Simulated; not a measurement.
# Ni started in the widest void in zincblende InP, 65 atoms, charge +2, part 4 of 4

unnamed code, PAW. Earlier steps stand in the parts before.

## (5) Single point with HSE06

in.yaml reads:

```yaml
crystal:
  lattice:
    - [11.756020, 0.000000, 0.000000]
    - [0.000000, 11.756020, 0.000000]
    - [0.000000, 0.000000, 11.756020]
  atoms:
    - { symbol: In, position: [0.999485, 0.000204, 0.999271] }
    - { symbol: In, position: [0.995704, 0.005138, 0.500377] }
    - { symbol: In, position: [0.996060, 0.501419, 0.995847] }
    - { symbol: In, position: [0.001568, 0.499020, 0.499464] }
    - { symbol: In, position: [0.500590, 0.005138, 0.995490] }
    - { symbol: In, position: [0.499085, 0.997422, 0.498872] }
    - { symbol: In, position: [0.499677, 0.499020, 0.001355] }
    - { symbol: In, position: [0.476911, 0.550116, 0.476709] }
    - { symbol: In, position: [0.249812, 0.251946, 0.998555] }
    - { symbol: In, position: [0.253745, 0.248337, 0.498822] }
    - { symbol: In, position: [0.248728, 0.749979, 0.997469] }
    - { symbol: In, position: [0.238740, 0.761585, 0.501036] }
    - { symbol: In, position: [0.751409, 0.248329, 0.003105] }
    - { symbol: In, position: [0.749511, 0.248275, 0.505768] }
    - { symbol: In, position: [0.749416, 0.748485, 0.000507] }
    - { symbol: In, position: [0.750611, 0.748261, 0.501984] }
    - { symbol: In, position: [0.246994, 0.001747, 0.246780] }
    - { symbol: In, position: [0.250756, 0.998975, 0.748471] }
    - { symbol: In, position: [0.242149, 0.494622, 0.241935] }
    - { symbol: In, position: [0.257504, 0.501569, 0.745668] }
    - { symbol: In, position: [0.748685, 0.998975, 0.250541] }
    - { symbol: In, position: [0.752673, 0.995773, 0.752459] }
    - { symbol: In, position: [0.745880, 0.501570, 0.257292] }
    - { symbol: In, position: [0.749882, 0.491498, 0.749668] }
    - { symbol: In, position: [0.998769, 0.251947, 0.249598] }
    - { symbol: In, position: [0.003319, 0.248329, 0.751195] }
    - { symbol: In, position: [0.997683, 0.749978, 0.248514] }
    - { symbol: In, position: [0.000722, 0.748485, 0.749202] }
    - { symbol: In, position: [0.499037, 0.248337, 0.253533] }
    - { symbol: In, position: [0.505983, 0.248275, 0.749298] }
    - { symbol: In, position: [0.501251, 0.761584, 0.238527] }
    - { symbol: In, position: [0.502199, 0.748260, 0.750398] }
    - { symbol: P, position: [0.122854, 0.127194, 0.122640] }
    - { symbol: P, position: [0.126729, 0.124864, 0.624028] }
    - { symbol: P, position: [0.120665, 0.625057, 0.120451] }
    - { symbol: P, position: [0.126886, 0.623335, 0.623603] }
    - { symbol: P, position: [0.624241, 0.124865, 0.126515] }
    - { symbol: P, position: [0.626356, 0.116895, 0.626142] }
    - { symbol: P, position: [0.623818, 0.623335, 0.126672] }
    - { symbol: P, position: [0.622121, 0.616454, 0.621906] }
    - { symbol: P, position: [0.375932, 0.372944, 0.125538] }
    - { symbol: P, position: [0.388738, 0.376973, 0.612094] }
    - { symbol: P, position: [0.371730, 0.881182, 0.116967] }
    - { symbol: P, position: [0.375727, 0.871988, 0.624849] }
    - { symbol: P, position: [0.871801, 0.377071, 0.127507] }
    - { symbol: P, position: [0.878896, 0.372574, 0.625209] }
    - { symbol: P, position: [0.873531, 0.874680, 0.123854] }
    - { symbol: P, position: [0.876455, 0.873571, 0.624379] }
    - { symbol: P, position: [0.374206, 0.120712, 0.373993] }
    - { symbol: P, position: [0.373818, 0.127870, 0.870638] }
    - { symbol: P, position: [0.350668, 0.648530, 0.350454] }
    - { symbol: P, position: [0.376875, 0.623900, 0.875266] }
    - { symbol: P, position: [0.870852, 0.127870, 0.373604] }
    - { symbol: P, position: [0.875082, 0.124886, 0.874868] }
    - { symbol: P, position: [0.875480, 0.623900, 0.376661] }
    - { symbol: P, position: [0.870673, 0.624276, 0.870459] }
    - { symbol: P, position: [0.125751, 0.372945, 0.375718] }
    - { symbol: P, position: [0.127720, 0.377071, 0.871588] }
    - { symbol: P, position: [0.117180, 0.881183, 0.371516] }
    - { symbol: P, position: [0.124068, 0.874680, 0.873317] }
    - { symbol: P, position: [0.612309, 0.376973, 0.388525] }
    - { symbol: P, position: [0.625423, 0.372575, 0.878682] }
    - { symbol: P, position: [0.625064, 0.871990, 0.375513] }
    - { symbol: P, position: [0.624592, 0.873572, 0.876241] }
    - { symbol: Ni, position: [0.571844, 0.395777, 0.571628] }
  symmetry: { detect: false }
kpoints:
  mp_grid: { grid: [1, 1, 1], shift: [0.25, 0.25, 0.25] }
hamiltonian:
  xc: hse06
total_charge: 2
scf:
  occupations: { method: fermi_dirac, width: 0.01 }
output:
  forces: true
  eigenvalues: true
  populations: true
  charged_corrections: { epsilon: 12.5 }
  eigenstates: { kpoints: [[0.25, 0.25, 0.25]], e_range: [-6.0, 6.0], localisation: true }
```

Command:

```console
$ dft run in.yaml --threads 4 --pin off --max-ram 42750MiB --runs-dir r --events-out ev --progress --plain --backend cuda --devices 0, --max-vram 37GiB
```

The log of the run:

```text
Pseudopotentials: kind: paw
Functional definition: HSE06
  parameter a = 0.25
  parameter omega = 0.11/bohr
  exchange = pbe_x - a*pbe_x_sr(omega) + a*exact_x_sr(omega)
  correlation = pbe_c
Crystal: 65 atoms, lattice volume = 1624.729 Å³
Basis set: ecut = 420 eV, 31559 PW (Γ), exchange–correlation on 160×160×160 points (8 copies of the dense FFT grid, shifted against one another)
Bands: 361, of which v1, the nominal top of the filled ones, is band 296 counted from 1 (295 counted from 0)
Symmetry: 1 space group operations
k-points: 1
Non-local potential: In, projectors of the file, l = 0: 2, l = 1: 2, l = 2: 2, l = 3: 2
Non-local potential: P, projectors of the file, l = 0: 2, l = 1: 2, l = 2: 2
Non-local potential: Ni, projectors of the file, l = 0: 3, l = 1: 2, l = 2: 3, l = 3: 1
PAW form: soft (Blöchl's): semilocal exchange-correlation on the pseudo side does not see the compensation charge
PAW frozen core: In, regenerated for the run's functional, and the local potential with it (the file was generated under x = pbe(κ = 0.804, μ = 0.2195149727645171), c = pbe(β = 0.06672455060314922))
PAW frozen core: P, regenerated for the run's functional, and the local potential with it (the file was generated under x = pbe(κ = 0.804, μ = 0.2195149727645171), c = pbe(β = 0.06672455060314922))
PAW frozen core: Ni, regenerated for the run's functional, and the local potential with it (the file was generated under x = pbe(κ = 0.804, μ = 0.2195149727645171), c = pbe(β = 0.06672455060314922))
PAW one-centre angular grid: In, 590 points (default); XC on 64 Gauss nodes
PAW one-centre angular grid: P, 110 points (default); XC on 64 Gauss nodes
PAW one-centre angular grid: Ni, 590 points (default); XC on 96 Gauss nodes
Initial density: superposition of atomic densities (neutral atoms scaled as one to the charged cell's electrons: chi_scale 0, normalization atom), corrected by the library's trained network
Initial wavefunctions: pseudopotential atomic-orbital guess
Functional: x = pbe(κ = 0.804, μ = 0.2195149727645171), c = pbe(β = 0.06672455060314922), warm-up for x = pbe(κ = 0.804, μ = 0.2195149727645171) + 0.25 (exact − pbe) at short range (hse, ω = 0.20786987370883472 Å⁻¹), c = pbe(β = 0.06672455060314922); HSE06 as pw.x's `hse` composes it (authors' and Libxc's form: `xc: wpbeh`)
SCF iter   1: F=—  HF=-209180.555619 eV  |F-HF|=—  |Δ(HF+E_count)|=         —  Δρ=1.65e-2  dr2=4.59e0  ethr=1.77e-3  ⟨swp⟩=18.0  Hψ=1967  notcnv=0
preconditioner: auto → none  [insulator: Δε(μ)=0.154 eV  Ē_g=13.296 eV  σ=0.010 eV  W_gap=1.00  n_scr=340 (ndim 8)  ℏωp=22.3 eV  f_vac=0.022  D(μ)=0.18/eV (n_scr^D=0)]
SCF iter   2: F=—  HF=-209196.641915 eV  |F-HF|=—  |Δ(HF+E_count)|=    1.61e1  Δρ=1.84e-1  dr2=6.92e2  ethr=7.75e-4  ⟨swp⟩=20.0  Hψ=1166  notcnv=3  defer=2  recentre
SCF iter   3: F=—  HF=-209180.415340 eV  |F-HF|=—  |Δ(HF+E_count)|=    1.62e1  Δρ=1.55e-2  dr2=4.30e0  ethr=7.75e-4  ⟨swp⟩=9.0  Hψ=1252  notcnv=0
SCF iter   4: F=—  HF=-209180.163485 eV  |F-HF|=—  |Δ(HF+E_count)|=   2.52e-1  Δρ=1.09e-2  dr2=2.03e0  ethr=7.26e-4  ⟨swp⟩=3.0  Hψ=728  notcnv=0
SCF iter   5: F=—  HF=-209179.864282 eV  |F-HF|=—  |Δ(HF+E_count)|=   2.99e-1  Δρ=6.55e-3  dr2=7.05e-1  ethr=3.42e-4  ⟨swp⟩=4.0  Hψ=737  notcnv=0
SCF iter   6: F=—  HF=-209179.799984 eV  |F-HF|=—  |Δ(HF+E_count)|=   6.43e-2  Δρ=3.65e-3  dr2=1.33e-1  ethr=1.19e-4  ⟨swp⟩=8.0  Hψ=1058  notcnv=0  defer=4
SCF iter   7: F=—  HF=-209179.784787 eV  |F-HF|=—  |Δ(HF+E_count)|=   1.52e-2  Δρ=1.25e-3  dr2=8.09e-2  ethr=2.24e-5  ⟨swp⟩=8.0  Hψ=1040  notcnv=0  defer=6
SCF iter   8: F=—  HF=-209179.778318 eV  |F-HF|=—  |Δ(HF+E_count)|=   6.47e-3  Δρ=1.16e-3  dr2=2.14e-2  ethr=1.37e-5  ⟨swp⟩=6.0  Hψ=902  notcnv=0  defer=24
SCF iter   9: F=—  HF=-209179.775269 eV  |F-HF|=—  |Δ(HF+E_count)|=   3.05e-3  Δρ=1.10e-3  dr2=1.96e-2  ethr=3.61e-6  ⟨swp⟩=11.0  Hψ=841  notcnv=0  defer=6
SCF iter  10: F=—  HF=-209179.775880 eV  |F-HF|=—  |Δ(HF+E_count)|=   6.11e-4  Δρ=4.40e-4  dr2=8.13e-3  ethr=3.30e-6  ⟨swp⟩=8.0  Hψ=1024  notcnv=0  defer=5
[... 7 lines left out ...]
SCF 1 stopped early in 17 iterations: F = -209179.773553 eV  dr2 = 2.08e-6
Initial density: handed on by an earlier stage of this run
Initial wavefunctions: those handed on with the density
Functional: x = pbe(κ = 0.804, μ = 0.2195149727645171) + 0.25 (exact − pbe) at short range (hse, ω = 0.20786987370883472 Å⁻¹), c = pbe(β = 0.06672455060314922); HSE06 as pw.x's `hse` composes it (authors' and Libxc's form: `xc: wpbeh`)
Exchange kernel: α = 0.2500, screened, ω = 0.2079 Å⁻¹, Wigner–Seitz truncation, v(0) = 972.5779 eV·Å³, q-mesh 1×1×1, nearest image of the exchange supercell L = 11.76 Å, pair-density grid 54×54×54, without the augmentation charges, whose exchange is taken in its separable form (sized by the pseudopotential files, 80×80×80 at the most)
Frozen-core exchange: fock
[... 1 line left out ...]
preconditioner: auto → none  [insulator: Δε(μ)=0.393 eV  Ē_g=15.049 eV  σ=0.010 eV  W_gap=1.00  n_scr=340 (ndim 8)  ℏωp=22.3 eV  f_vac=0.017  D(μ)=0.00/eV (n_scr^D=0)]
[... from here the SCF cycle lines were not kept, up to the last twenty ...]
hybrid outer 1: dexx = +3.297e-1 eV, tail = 6.46e-4 eV
preconditioner: auto → none  [insulator: Δε(μ)=0.515 eV  Ē_g=15.017 eV  σ=0.010 eV  W_gap=1.00  n_scr=340 (ndim 8)  ℏωp=22.3 eV  f_vac=0.018  D(μ)=0.00/eV (n_scr^D=0)]
[... 4 lines left out ...]
SCF iter   8: F=—  HF=-209322.178622 eV  |F-HF|=—  |Δ(HF+E_count)|=   4.71e-8  Δρ=2.81e-6  dr2=1.74e-7  ethr=5.53e-11  ⟨swp⟩=7.0  Hψ=815  notcnv=0  defer=9
SCF iter   9: F=—  HF=-209322.178622 eV  |F-HF|=—  |Δ(HF+E_count)|=   9.74e-8  Δρ=2.64e-6  dr2=1.38e-7  ethr=2.17e-11  ⟨swp⟩=9.0  Hψ=888  notcnv=0  defer=9
SCF iter  10: F=—  HF=-209322.178622 eV  |F-HF|=—  |Δ(HF+E_count)|=   3.09e-8  Δρ=1.03e-6  dr2=3.05e-8  ethr=2.05e-11  ⟨swp⟩=8.0  Hψ=836  notcnv=0  defer=6
SCF iter  11: F=—  HF=-209322.178622 eV  |F-HF|=—  |Δ(HF+E_count)|=   5.47e-9  Δρ=8.89e-7  dr2=3.87e-8  ethr=8.48e-12 (applied; sched 4.42e-12)  ⟨swp⟩=7.0  Hψ=730  notcnv=0  defer=7
SCF iter  12: F=-209322.178622 eV  HF=-209322.178622 eV  |F-HF|=4.37e-10  |Δ(HF+E_count)|=   2.71e-9  Δρ=2.84e-7  dr2=1.02e-9  ethr=8.68e-12 (applied; sched 4.42e-12)  ⟨swp⟩=5.0  Hψ=688  notcnv=0  defer=7
SCF 3 converged in 12 iterations: F = -209322.178622 eV  dr2 = 1.02e-9
  Residual-converged pass: ⟨swp⟩=3.0  Hψ=738  notcnv=0  max |occ|·‖R‖ = 2.0e-6 eV (tolerance 2.4e-6 eV)  dr2=1.18e-9  dr2_onsite=3.27e-10  max |Δocc| = 1.4e-20
hybrid outer 2: dexx = +4.369e-5 eV, tail = 4.92e-7 eV, Δε = 7.73e-3 eV (about 5.33e-4 eV left of the loop's levels), ΔF = 2.84e-2 eV/Å (tail 4.10e-3)
SCF iter   1: F=—  HF=-209322.178622 eV  |F-HF|=—  |Δ(HF+E_count)|=         —  Δρ=4.34e-6  dr2=3.50e-7  ethr=3.49e-10  ⟨swp⟩=20.0  Hψ=927  notcnv=2
preconditioner: auto → none  [insulator: Δε(μ)=0.518 eV  Ē_g=15.017 eV  σ=0.010 eV  W_gap=1.00  n_scr=340 (ndim 8)  ℏωp=22.3 eV  f_vac=0.018  D(μ)=0.00/eV (n_scr^D=0)]
SCF iter   2: F=—  HF=-209322.178622 eV  |F-HF|=—  |Δ(HF+E_count)|=   3.43e-7  Δρ=1.52e-5  dr2=4.67e-6  ethr=4.71e-11  ⟨swp⟩=7.0  Hψ=851  notcnv=0  defer=5  recentre
SCF iter   3: F=—  HF=-209322.178622 eV  |F-HF|=—  |Δ(HF+E_count)|=   3.27e-7  Δρ=3.03e-6  dr2=1.48e-7  ethr=4.71e-11  ⟨swp⟩=6.0  Hψ=820  notcnv=0  defer=5
SCF iter   4: F=—  HF=-209322.178622 eV  |F-HF|=—  |Δ(HF+E_count)|=   7.13e-9  Δρ=5.20e-7  dr2=1.13e-8  ethr=2.02e-11  ⟨swp⟩=6.0  Hψ=759  notcnv=0  defer=5
SCF iter   5: F=-209322.178622 eV  HF=-209322.178622 eV  |F-HF|=3.41e-9  |Δ(HF+E_count)|=  4.07e-10  Δρ=3.88e-7  dr2=4.86e-9  ethr=8.39e-12 (applied; sched 1.58e-12)  ⟨swp⟩=4.0  Hψ=672  notcnv=0  defer=5
SCF 4 converged in 5 iterations: F = -209322.178622 eV  dr2 = 4.86e-9
  Residual-converged pass: ⟨swp⟩=4.0  Hψ=772  notcnv=0  max |occ|·‖R‖ = 1.2e-6 eV (tolerance 1.3e-6 eV)  dr2=5.75e-9  dr2_onsite=3.90e-10  max |Δocc| = 5.8e-21
hybrid outer 3: dexx = +1.081e-7 eV, tail = 1.30e-8 eV, Δε = 5.42e-4 eV (about 1.97e-4 eV left of the loop's levels), ΔF = 1.13e-3 eV/Å (tail 6.34e-4)
NSCF: frozen V_eff on 1 k-points
hybrid SCF converged: 3 outer / 29 inner (+17 warm-up), last move |dexx| = 1.08e-7 eV, tail = 1.30e-8 eV
Stability not checked: this state was not tested for a lower state beside it, because the functional holds exact exchange (a hybrid, or Hartree-Fock), whose exchange loop this test does not read (fock_operator; see scf.lower_state_search)
Free energy (F): -209322.178622 eV
Harris-Foulkes:  -209322.178622 eV  (|F-HF|=3.41e-9)
Internal energy: -209322.178622 eV  (E = F + TS)
E sigma→0 (E₀):  -209322.178622 eV
Fermi energy:    6.668275 eV
--- Per-component energies (eV) ---
  E_band       = -3089.259941
  E_kinetic    = 10294.268395
  E_local      = -51427.938784  (includes V_loc(G=0)·N_el)
  E_nonlocal   = 13483.028509
  E_hartree    = 20673.908756
  E_xc         = -7115.329792
  E_vxc        = -4172.724425  (∫ρ·V_xc dr)
  E_exx        = -1387.084273  (= α·E_x^exact, valence–valence)
  E_paw        = -153436.074582  (= ΣΔE_a)
  E_vpaw       = -9839.540858  (= ΣTr[D̂ρ^β])
  E_aug_tail   = 0.001476  (compensation charges beyond the density's cutoff)
  E_ewald      = -40420.680499
  E_core_change = 13.722181  (= ΣΔE_core)
  E_smearing   = -0.000000  (= −TS)
  E_closure    = -0.000009  (closes the sum)
  E_deformation_potential = 26.268879  (in the stress; not in F)
  Σ components = -209322.178622   (vs F -209322.178622, Δ=0.00e0)
--- Forces (eV/Å), atoms counted from 1 ---
  atom   1  In     0.00523523    -0.04716633     0.00525246
  atom   2  In     0.01497248    -0.03895091    -0.03250015
  atom   3  In     0.00945711     0.05404735     0.00948626
  atom   4  In     0.01189706     0.00158452    -0.01514863
  atom   5  In    -0.03251777    -0.03893182     0.01508470
  atom   6  In    -0.01287915    -0.05654868    -0.01291627
  atom   7  In    -0.01510605     0.00157953     0.01191584
  atom   8  In    -0.03557007     0.24083824    -0.03568341
  atom   9  In     0.00300210    -0.06432317     0.02491855
  atom  10  In    -0.08410196    -0.10188616    -0.08937890
  atom  11  In    -0.03008770    -0.00008122     0.00400326
  atom  12  In    -0.01325803     0.00143538    -0.00857066
  atom  13  In     0.02126359    -0.07001514    -0.01003641
  atom  14  In     0.20437858    -0.21952177    -0.05397726
  atom  15  In     0.02919221    -0.00754548     0.00658456
  atom  16  In     0.04597566     0.03142098    -0.04827187
  atom  17  In    -0.01480503    -0.03031537    -0.01479492
  atom  18  In    -0.01636761    -0.04858294     0.02131084
  atom  19  In    -0.02537069     0.00158507    -0.02536853
  atom  20  In    -0.11158483     0.15831187     0.11379327
  atom  21  In     0.02133560    -0.04847204    -0.01636710
  atom  22  In     0.03462572    -0.03352356     0.03463261
  atom  23  In     0.11385396     0.15822136    -0.11159967
  atom  24  In     0.14455887     0.06331612     0.14451654
  atom  25  In     0.02488095    -0.06442051     0.00301853
  atom  26  In    -0.01004138    -0.07002444     0.02127625
  atom  27  In     0.00398860     0.00000522    -0.03006773
  atom  28  In     0.00653510    -0.00761741     0.02921854
  atom  29  In    -0.08945114    -0.10188808    -0.08408781
  atom  30  In    -0.05402078    -0.21947980     0.20429886
  atom  31  In    -0.00853158     0.00148891    -0.01321285
  atom  32  In    -0.04831917     0.03147210     0.04589479
  atom  33  P     -0.00033811     0.04687297    -0.00030668
  atom  34  P      0.02723583     0.06530883    -0.00010234
  atom  35  P      0.00059253    -0.00130069     0.00054430
  atom  36  P      0.02218832    -0.00707361    -0.01213602
  atom  37  P     -0.00005095     0.06520851     0.02720975
  atom  38  P     -0.03237671     0.13029556    -0.03237684
  atom  39  P     -0.01222793    -0.00704501     0.02212278
  atom  40  P     -0.03740955     0.15832626    -0.03739280
  atom  41  P      0.00992425     0.02726028     0.01473354
  atom  42  P     -0.02067843    -0.10500312    -0.09511537
  atom  43  P      0.02255816     0.01267737     0.00501183
  atom  44  P      0.01097814     0.02280265    -0.01022426
  atom  45  P     -0.05152104    -0.00212898     0.03620609
  atom  46  P     -0.08582283     0.03822762    -0.01584512
  atom  47  P     -0.01183392     0.02801953     0.00807817
  atom  48  P     -0.03621362     0.01491387     0.00499279
  atom  49  P      0.02353921     0.05870167     0.02347229
  atom  50  P      0.01813628     0.06659307    -0.03246343
  atom  51  P      0.07988044    -0.06621138     0.07990364
  atom  52  P      0.02279745    -0.01481727    -0.04243942
  atom  53  P     -0.03242977     0.06658599     0.01811431
  atom  54  P      0.00058617     0.04564145     0.00059214
  atom  55  P     -0.04245233    -0.01477772     0.02284410
  atom  56  P     -0.01693161    -0.00349192    -0.01698745
  atom  57  P      0.01475534     0.02725852     0.00993651
  atom  58  P      0.03622040    -0.00220811    -0.05148459
  atom  59  P      0.00500985     0.01264133     0.02247171
  atom  60  P      0.00812420     0.02807136    -0.01185185
  atom  61  P     -0.09517322    -0.10492609    -0.02076793
  atom  62  P     -0.01586696     0.03821156    -0.08577024
  atom  63  P     -0.01039724     0.02274518     0.01094847
  atom  64  P      0.00509155     0.01482682    -0.03620323
  atom  65  Ni     0.10090279    -0.13824891     0.10099111
  max |Σ_I F_I| component: 7.04e-5 eV/Å
--- Charged-cell corrections in eV (Makov–Payne, q = +2.000 e, ε = 12.500) ---
  F (periodic)     = -209322.178622  (uncorrected; the corrections below are reported, never added to it)
  E_corr1          = +0.556053  (monopole, q²α_M/2εL)
  F Makov-Payne    = -209321.622569  (F + E_corr1; no measured alignment; for a localised charge, not one spread in a band: unchecked)
--- Band table (eV) ---
  k-point 0: bands = [... 284 lower levels ..., "5.6129", "5.6405", "5.6547", "5.6610", "5.6872", "5.7066", "5.8196", "5.8938", "5.9928", "6.0352", "6.2701", "6.4092", "6.9273", "8.8302", "8.9458", "9.0475", "9.2166", "9.3780", "9.5131", "9.6211", "9.6782", "9.6939", "9.7602", "9.7872", ... 53 higher levels ...]
--- Löwdin populations: 65 sites ---
  site symbol       q [e]
     0     In     12.6288
     1     In     12.6295
     2     In     12.6267
     3     In     12.6294
     4     In     12.6295
     5     In     12.6314
     6     In     12.6294
     7     In     12.6114
     8     In     12.6300
     9     In     12.6404
    10     In     12.6253
    11     In     12.6332
    12     In     12.6323
    13     In     12.7164
    14     In     12.6287
    15     In     12.6294
    16     In     12.6259
    17     In     12.6282
    18     In     12.6255
    19     In     12.6320
    20     In     12.6282
    21     In     12.6357
    22     In     12.6320
    23     In     12.6800
    24     In     12.6300
    25     In     12.6323
    26     In     12.6253
    27     In     12.6287
    28     In     12.6404
    29     In     12.7164
    30     In     12.6332
    31     In     12.6294
    32      P      5.2751
    33      P      5.2730
    34      P      5.2754
    35      P      5.2760
    36      P      5.2730
    37      P      5.2588
    38      P      5.2760
    39      P      5.3123
    40      P      5.2802
    41      P      5.2220
    42      P      5.2743
    43      P      5.2804
    44      P      5.2566
    45      P      5.2749
    46      P      5.2749
    47      P      5.2758
    48      P      5.2762
    49      P      5.2521
    50      P      5.2393
    51      P      5.2759
    52      P      5.2521
    53      P      5.2764
    54      P      5.2759
    55      P      5.2701
    56      P      5.2802
    57      P      5.2566
    58      P      5.2743
    59      P      5.2749
    60      P      5.2220
    61      P      5.2749
    62      P      5.2804
    63      P      5.2758
    64     Ni     17.4420
  spilling = 0.002647 (of n_electrons = 592.000000)
```

It took 66 s on 1 × NVIDIA H100 80GB HBM3 with 4 threads of AMD EPYC 7R13, shared host; peak host memory 4.5 GiB.

Top filled level 6.409 eV, lowest empty level 6.927 eV: 0.52 eV apart at the single k point (¼, ¼, ¼). This point lies off Γ, so the spacing can exceed the gap by much.

The states next to the gap (eigenstates.tsv), from the top filled level:

```csv
level (eV),spin,filling,atoms sharing it,main element,its share,largest atom
-0.59,both,2.00,30.4,P,0.65,Ni65 (0.11)
-0.52,both,2.00,32.5,P,0.72,–
-0.42,both,2.00,43.1,P,0.76,–
-0.37,both,2.00,31.4,P,0.68,Ni65 (0.10)
-0.14,both,2.00,38.3,P,0.72,–
0.00,both,2.00,48.0,P,0.78,–
0.52,both,0.00,8.6,P,0.54,Ni65 (0.29)
```

## (6) Results

The summary covers parts 1 to 4.

| level | time | top filled to lowest empty (eV) |
| --- | --- | --- |
| PBEsol, relaxation | 65 s (GPU) | 0.20 |
| HSE06 | 75 s (GPU) | 0.62 |
| HSE06, at the band's top | 66 s (GPU) | 0.52 |

```
                   quantity                              value
                 relaxation  16 recorded steps, 1.90 eV gained
              largest shift                      1.64 Å (Ni65)
barrier forwards, backwards                      0.76, 0.03 eV
                       jump                       Ni by 2.56 Å
            band iterations                                  9
    top less start by HSE06                            0.90 eV
```

**What this shows.** Relaxation gains 1.90 eV, with shifts up to 1.64 Å (Ni65). The cell's size and k points aren't converged for it. The top is a first-order saddle. On the same two geometries HSE06 gives 0.90 eV. At the same k points, PBEsol gives a spacing 0.42 eV smaller than the 0.62 eV of HSE06. In a defect cell this spacing can involve defect levels, so it need not be the gap.

No run allows spin polarisation, though the cell holds Ni.
